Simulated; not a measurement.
# CuI3 (ReO3 type): one cell, many starting occupations (series 2), part 2 of 2

Aim: start the open shells of CuI3 (ReO3 type) from different occupation matrices at one fixed cell, and see in which states the SCF ends. Cell and atoms stay fixed. This structure was made by substitution into a known type, so it needn't be the compound's stable form.

DFT r²SCAN+U (U_eff = 2.5 eV on Cu d), plane waves, PAW.

### 4 Random orbitals: single harmonics, first filling

The input, input.yaml:

```yaml
crystal:
  lattice:
    - [5.51629245, 0.0, 0.0]
    - [0.0, 5.51629245, 0.0]
    - [0.0, 0.0, 5.51629245]
  atoms:
    - { symbol: Cu, position: [0.0, 0.0, 0.0], spin: 2.0 }
    - { symbol: I, position: [0.5, 0.0, 0.0] }
    - { symbol: I, position: [0.0, 0.0, 0.5] }
    - { symbol: I, position: [0.0, 0.5, 0.0] }
basis:
  ecutwfc: 500
  ecutrho_ratio: 4
kpoints:
  mp_grid: { grid: [4, 4, 4] }
hamiltonian:
  xc: r2scan
  hubbard:
    sites:
      - { site: 0, l: d, u_eff: 2.5, starting_ns: [{ spin: up, occupation_matrix: s0up }, { spin: down, occupation_matrix: s0down }] }
    occupation_matrices:
      s0up:
        matrix:
          - [0.97, 0.0, 0.0, 0.0, 0.0]
          - [0.0, 0.97, 0.0, 0.0, 0.0]
          - [0.0, 0.0, 0.97, 0.0, 0.0]
          - [0.0, 0.0, 0.0, 0.97, 0.0]
          - [0.0, 0.0, 0.0, 0.0, 0.97]
      s0down:
        matrix:
          - [0.02, 0.0, 0.0, 0.0, 0.0]
          - [0.0, 0.97, 0.0, 0.0, 0.0]
          - [0.0, 0.0, 0.97, 0.0, 0.0]
          - [0.0, 0.0, 0.0, 0.02, 0.0]
          - [0.0, 0.0, 0.0, 0.0, 0.97]
    ns_hold: { iters: 12 }
scf:
  occupations: { method: gaussian, width: 0.05 }
  lower_state_search: "off"
  max_iter: 150
output:
  forces: true
  stress: true
  eigenvalues: true
  populations: true
  hubbard: { sites: [{ site: 0, l: d }] }
magnetization:
  spin_polarized: true
```

The typed matrices put 0.97 on the chosen orbitals and 0.02 on the others, and are held for 12 cycles.

Started as:

```console
$ dft run input.yaml --threads 4 --pin off --max-ram 6144MiB --backend cpu --events-out ev --progress --plain --runs-dir out
```

What it wrote, shortened:

```text
Warning: RAYON_NUM_THREADS=4 ignored (pool sized by the plan → 4); use --threads N
Cu: projections on atomic orbitals take those of the free atom [Ne] 3s2 3p6 3d10 4s1, of charge +0.00 (hamiltonian.pseudopotentials.projection_atoms); the dataset's partial waves leave at most 2.0e-6 of an orbital's norm unspanned inside its sphere
I: projections on atomic orbitals take those of the free atom [Kr] 4d10 5s2 5p5, of charge +0.00 (hamiltonian.pseudopotentials.projection_atoms); the dataset's partial waves leave at most 9.4e-6 of an orbital's norm unspanned inside its sphere
[...]
Pseudopotentials: kind: paw
Pseudopotential: Cu, paw, valence charge 19, recommended cutoff 500 eV (meta_gga), Cu.paw
Pseudopotential: I, paw, valence charge 17, recommended cutoff 500 eV (meta_gga), I.paw
Functional definition: r2SCAN
[...]
Crystal: 4 atoms, lattice volume = 167.858 Å³
Basis set: ecut = 500 eV, 4337 PW (Γ), exchange–correlation on 180×180×180 points (64 copies of the dense FFT grid, shifted against one another)
[...]
WARN: hamiltonian.hubbard: on 1 of 2 specified blocks the occupation matrix of this SCF's result fails the test of the specified filling. At site 0 ↓ (sites count from 0 in the list of atoms of the cell that this SCF solves) the least filled combination of the orbitals specified full has [...]
        0.000000      -0.000000      -0.835828
  P = ⅓ Tr σ = -0.8358 GPa (-8.358 kbar)
--- Band table (eV; the first three rows and the last of 20) ---
[...]
Occupation matrices written to <dir>
--- Löwdin populations: 4 sites ---
  site symbol       q [e]    m [muB]
     0     Cu     18.3684     0.1359
     1      I     17.1498     0.3805
     2      I     17.1498     0.3805
     3      I     17.1498     0.3805
  spilling = 0.002605 (of n_electrons = 70.000000)
--- Occupation matrices: 1 shell (run DFT+U table (all-electron-ortho-atomic); ε = 6.41e-4) ---
  Cu0 d_3D: site group Oh (m-3m)
  Cu0 d_3D up     Tr n = 4.9450  λ = 0.975 0.975 0.999 0.999 0.999  [2× z2 0.50 (Eg 1.00) Eg(1.00) | 3× xz 0.33 (T2g 1.00) T2g(1.00)]
  Cu0 d_3D dn     Tr n = 4.7940  λ = 0.900 0.900 0.998 0.998 0.998  [2× z2 0.50 (Eg 1.00) Eg(1.00) | 3× xz 0.33 (T2g 1.00) T2g(1.00)]
  specified occupation → Cu0 d_3D up: matrix, ‖Δ‖_F = 0.0500, Tr Δ = -0.0950, displaced = 0.0475, d_λ = 0.0500; orbital distance = 0.0000
  specified occupation → Cu0 d_3D dn: matrix, ‖Δ‖_F = 1.2450, Tr Δ = -1.8440, displaced = 0.9220, d_λ = 1.2450; orbital distance = 0.0000
  Tr n, λ and their labels are of the run-group-symmetrised matrices; stabiliser: 48 of 96 elements of G0×{1,Θ} (closed), max defect 3.3e-15 at τ = 1.4e-4
```

It took 37 s on 4 threads of Arm Neoverse N1, shared host; peak memory 1.1 GiB.

End state: no gap, pressure -0.8 GPa, moments in spheres Cu 0.19; I 0.24 μB, largest force component 0.00 eV/Å, 48 symmetry operations imposed. The program reports that the typed filling wasn't kept.

How the shells are filled (orbitals counted by the eigenvalues of the occupation matrices):

```csv
shell,channel,electrons,over 0.8,0.2 to 0.8,under 0.2
Cu 3d (atom 1),up,4.95,5,0,0
Cu 3d (atom 1),down,4.79,5,0,0
```

### 5 Random orbitals: fully mixed, one electron more

input.yaml, as its differences from that of step 4:

```diff
@@ -6,3 +6,3 @@
   atoms:
-    - { symbol: Cu, position: [0.0, 0.0, 0.0], spin: 2.0 }
+    - { symbol: Cu, position: [0.0, 0.0, 0.0], spin: 1.0 }
     - { symbol: I, position: [0.5, 0.0, 0.0] }
@@ -30,7 +30,7 @@
         matrix:
-          - [0.02, 0.0, 0.0, 0.0, 0.0]
-          - [0.0, 0.97, 0.0, 0.0, 0.0]
-          - [0.0, 0.0, 0.97, 0.0, 0.0]
-          - [0.0, 0.0, 0.0, 0.02, 0.0]
-          - [0.0, 0.0, 0.0, 0.0, 0.97]
+          - [0.92803, -0.04197, 0.07396, 0.1659, 0.05797]
+          - [-0.04197, 0.92803, 0.07396, 0.1659, 0.05797]
+          - [0.07396, 0.07396, 0.8397, -0.2923, -0.10213]
+          - [0.1659, 0.1659, -0.2923, 0.3143, -0.2291]
+          - [0.05797, 0.05797, -0.10213, -0.2291, 0.88995]
     ns_hold: { iters: 12 }
```

The typed matrices put 0.97 on the chosen orbitals and 0.02 on the others, and are held for 12 cycles.

Started as:

```console
$ dft run input.yaml --threads 4 --pin off --max-ram 6144MiB --backend cpu --events-out ev --progress --plain --runs-dir out
```

What it wrote, shortened:

```text
Warning: crystal.symmetry: narrowed to the stabiliser of the occupation matrices — unitary ops 48 → 2; lowered by the specified shell (site 0, l: d); largest admitted image defect 4.4e-16, smallest excluded 3.2e-1 — at a splitting's scale: the group the occupation matrices' own texture admits
Warning: RAYON_NUM_THREADS=4 ignored (pool sized by the plan → 4); use --threads N
Cu: projections on atomic orbitals take those of the free atom [Ne] 3s2 3p6 3d10 4s1, of charge +0.00 (hamiltonian.pseudopotentials.projection_atoms); the dataset's partial waves leave at most 2.0e-6 of an orbital's norm unspanned inside its sphere
I: projections on atomic orbitals take those of the free atom [Kr] 4d10 5s2 5p5, of charge +0.00 (hamiltonian.pseudopotentials.projection_atoms); the dataset's partial waves leave at most 9.4e-6 of an orbital's norm unspanned inside its sphere
[...]
[... 4 set-up lines as earlier in the session ...]
[...]
Crystal: 4 atoms, lattice volume = 167.858 Å³
[...]
WARN: hamiltonian.hubbard: on 1 of 2 specified blocks the occupation matrix of this SCF's result fails the test of the specified filling. At site 0 ↓ (sites count from 0 in the list of atoms of the cell that this SCF solves) the least filled combination of the orbitals specified full has [...]
--- Stress (GPa, compression-positive) ---
       -0.835929       0.000026       0.000024
       -0.000000      -0.835920       0.000003
        0.000010      -0.000007      -0.835914
  P = ⅓ Tr σ = -0.8359 GPa (-8.359 kbar)
--- Band table (eV; the first three rows and the last of 72) ---
[...]
Occupation matrices written to <dir>
--- Löwdin populations: 4 sites ---
  site symbol       q [e]    m [muB]
     0     Cu     18.3684     0.1359
     1      I     17.1498     0.3805
     2      I     17.1498     0.3805
     3      I     17.1498     0.3805
  spilling = 0.002605 (of n_electrons = 70.000000)
--- Occupation matrices: 1 shell (run DFT+U table (all-electron-ortho-atomic); ε = 5.79e-3) ---
  Cu0 d_3D: site group Oh (m-3m)
  Cu0 d_3D up     Tr n = 4.9450  λ = 0.975 0.975 0.999 0.999 0.999  [2× z2 0.50 (Eg 1.00) Eg(1.00) | 3× xz 0.33 (T2g 1.00) T2g(1.00)]
  Cu0 d_3D dn     Tr n = 4.7940  λ = 0.900 0.900 0.998 0.998 0.998  [2× z2 0.50 (Eg 1.00) Eg(1.00) | 3× xz 0.33 (T2g 1.00) T2g(1.00)]
  specified occupation → Cu0 d_3D up: matrix, ‖Δ‖_F = 0.0500, Tr Δ = -0.0950, displaced = 0.0475, d_λ = 0.0500; orbital distance = 0.0000
  specified occupation → Cu0 d_3D dn: matrix, ‖Δ‖_F = 0.9115, Tr Δ = -0.8940, displaced = 0.5174, d_λ = 0.8838; orbital distance = 0.8750
  Tr n, λ and their labels are of the run-group-symmetrised matrices; stabiliser: 48 of 96 elements of G0×{1,Θ} (closed), max defect 1.8e-5 at τ = 1.2e-3
```

Wall time 2.2 min (4 threads of Arm Neoverse N1, shared host); peak memory 1.4 GiB.

It ends with no gap, pressure -0.8 GPa, moments in spheres Cu 0.19; I 0.24 μB, largest force component 0.00 eV/Å, 2 symmetry operations imposed. The program reports that the typed filling wasn't kept.

The shells' filling, with natural orbitals sorted by occupation:

```csv
shell,channel,electrons,over 0.8,0.2 to 0.8,under 0.2
Cu 3d (atom 1),up,4.95,5,0,0
Cu 3d (atom 1),down,4.79,5,0,0
```

### 6 Random orbitals: drawn by pairs, first filling

input.yaml, as its differences from that of step 5:

```diff
@@ -6,3 +6,3 @@
   atoms:
-    - { symbol: Cu, position: [0.0, 0.0, 0.0], spin: 1.0 }
+    - { symbol: Cu, position: [0.0, 0.0, 0.0], spin: 2.0 }
     - { symbol: I, position: [0.5, 0.0, 0.0] }
@@ -30,8 +30,8 @@
         matrix:
-          - [0.92803, -0.04197, 0.07396, 0.1659, 0.05797]
-          - [-0.04197, 0.92803, 0.07396, 0.1659, 0.05797]
-          - [0.07396, 0.07396, 0.8397, -0.2923, -0.10213]
-          - [0.1659, 0.1659, -0.2923, 0.3143, -0.2291]
-          - [0.05797, 0.05797, -0.10213, -0.2291, 0.88995]
-    ns_hold: { iters: 12 }
+          - [0.97, 0.0, 0.0, 0.0, 0.0]
+          - [0.0, 0.25587, 0.0, 0.0, -0.41042]
+          - [0.0, 0.0, 0.97, 0.0, 0.0]
+          - [0.0, 0.0, 0.0, 0.02, 0.0]
+          - [0.0, -0.41042, 0.0, 0.0, 0.73413]
+    ns_hold: until_converged
 scf:
```

The typed matrices put 0.97 on the chosen orbitals and 0.02 on the others, and are held until the SCF converges, then released.

Started as:

```console
$ dft run input.yaml --threads 4 --pin off --max-ram 6144MiB --backend cpu --events-out ev --progress --plain --runs-dir out
```

What it wrote, shortened:

```text
Warning: crystal.symmetry: narrowed to the stabiliser of the occupation matrices — unitary ops 48 → 4; lowered by the specified shell (site 0, l: d); largest admitted image defect 4.4e-16, smallest excluded 7.1e-1 — at a splitting's scale: the group the occupation matrices' own texture admits
Warning: RAYON_NUM_THREADS=4 ignored (pool sized by the plan → 4); use --threads N
Cu: projections on atomic orbitals take those of the free atom [Ne] 3s2 3p6 3d10 4s1, of charge +0.00 (hamiltonian.pseudopotentials.projection_atoms); the dataset's partial waves leave at most 2.0e-6 of an orbital's norm unspanned inside its sphere
I: projections on atomic orbitals take those of the free atom [Kr] 4d10 5s2 5p5, of charge +0.00 (hamiltonian.pseudopotentials.projection_atoms); the dataset's partial waves leave at most 9.4e-6 of an orbital's norm unspanned inside its sphere
[...]
[... 4 set-up lines as earlier in the session ...]
[...]
Crystal: 4 atoms, lattice volume = 167.858 Å³
[...]
WARN: hamiltonian.hubbard: on 1 of 2 specified blocks the occupation matrix of this SCF's result fails the test of the specified filling. At site 0 ↓ (sites count from 0 in the list of atoms of the cell that this SCF solves) the least filled combination of the orbitals specified full has [...]
--- Stress (GPa, compression-positive) ---
       -0.835743       0.000000       0.000000
        0.000000      -0.835752      -0.000007
        0.000000      -0.000007      -0.835775
  P = ⅓ Tr σ = -0.8358 GPa (-8.358 kbar)
--- Band table (eV; the first three rows and the last of 60) ---
[...]
Occupation matrices written to <dir>
--- Löwdin populations: 4 sites ---
  site symbol       q [e]    m [muB]
     0     Cu     18.3684     0.1360
     1      I     17.1498     0.3805
     2      I     17.1498     0.3805
     3      I     17.1498     0.3805
  spilling = 0.002605 (of n_electrons = 70.000000)
--- Occupation matrices: 1 shell (run DFT+U table (all-electron-ortho-atomic); ε = 1.87e-3) ---
  Cu0 d_3D: site group Oh (m-3m)
  Cu0 d_3D up     Tr n = 4.9450  λ = 0.975 0.975 0.999 0.999 0.999  [2× z2 0.50 (Eg 1.00) Eg(1.00) | 3× xz 0.33 (T2g 1.00) T2g(1.00)]
  Cu0 d_3D dn     Tr n = 4.7940  λ = 0.900 0.900 0.998 0.998 0.998  [2× z2 0.50 (Eg 1.00) Eg(1.00) | 3× xz 0.33 (T2g 1.00) T2g(1.00)]
  specified occupation → Cu0 d_3D up: matrix, ‖Δ‖_F = 0.0500, Tr Δ = -0.0950, displaced = 0.0475, d_λ = 0.0500; orbital distance = 0.0000
  specified occupation → Cu0 d_3D dn: matrix, ‖Δ‖_F = 1.3181, Tr Δ = -1.8440, displaced = 0.9923, d_λ = 1.2450; orbital distance = 1.4142
  Tr n, λ and their labels are of the run-group-symmetrised matrices; stabiliser: 48 of 96 elements of G0×{1,Θ} (closed), max defect 2.6e-6 at τ = 4.0e-4
```

Wall time 2.6 min (4 threads of Arm Neoverse N1, shared host); peak memory 1.3 GiB.

Result: no gap, pressure -0.8 GPa, moments in spheres Cu 0.19; I 0.24 μB, largest force component 0.00 eV/Å, 4 symmetry operations imposed. The program reports that the typed filling wasn't kept.

The shells' filling, with natural orbitals sorted by occupation:

```csv
shell,channel,electrons,over 0.8,0.2 to 0.8,under 0.2
Cu 3d (atom 1),up,4.95,5,0,0
Cu 3d (atom 1),down,4.79,5,0,0
```

### 7 Results

What follows sums up all 2 parts.

Energies count from the lowest free state and have the smearing extrapolated to zero.

| start | energy (meV/atom) | gap (eV) | pressure (GPa) | largest moment (μB) | SCF cycles | time |
| --- | --- | --- | --- | --- | --- | --- |
| natural orbitals of the symmetric run, filled by rank (earlier series) | 0.0 | metal | -0.8 | 0.24 | 24 | 35 s |
| random orbitals: drawn by pairs, first filling | 0.0 | metal | -0.8 | 0.24 | 37 | 2.6 min |
| random orbitals: single harmonics, first filling | 0.0 | metal | -0.8 | 0.24 | 26 | 37 s |
| random orbitals: fully mixed, one electron more | 0.0 | metal | -0.8 | 0.24 | 27 | 2.2 min |
| random orbitals: fully mixed, first filling | 0.0 | metal | -0.8 | 0.24 | 27 | 1.9 min |
| random orbitals: single harmonics, second filling | 0.0 | metal | -0.8 | 0.24 | 29 | 68 s |

The 6 free runs end within about 1 meV/atom of each other. The lowest state found need not be the ground state, and the geometry wasn't relaxed for any of them.
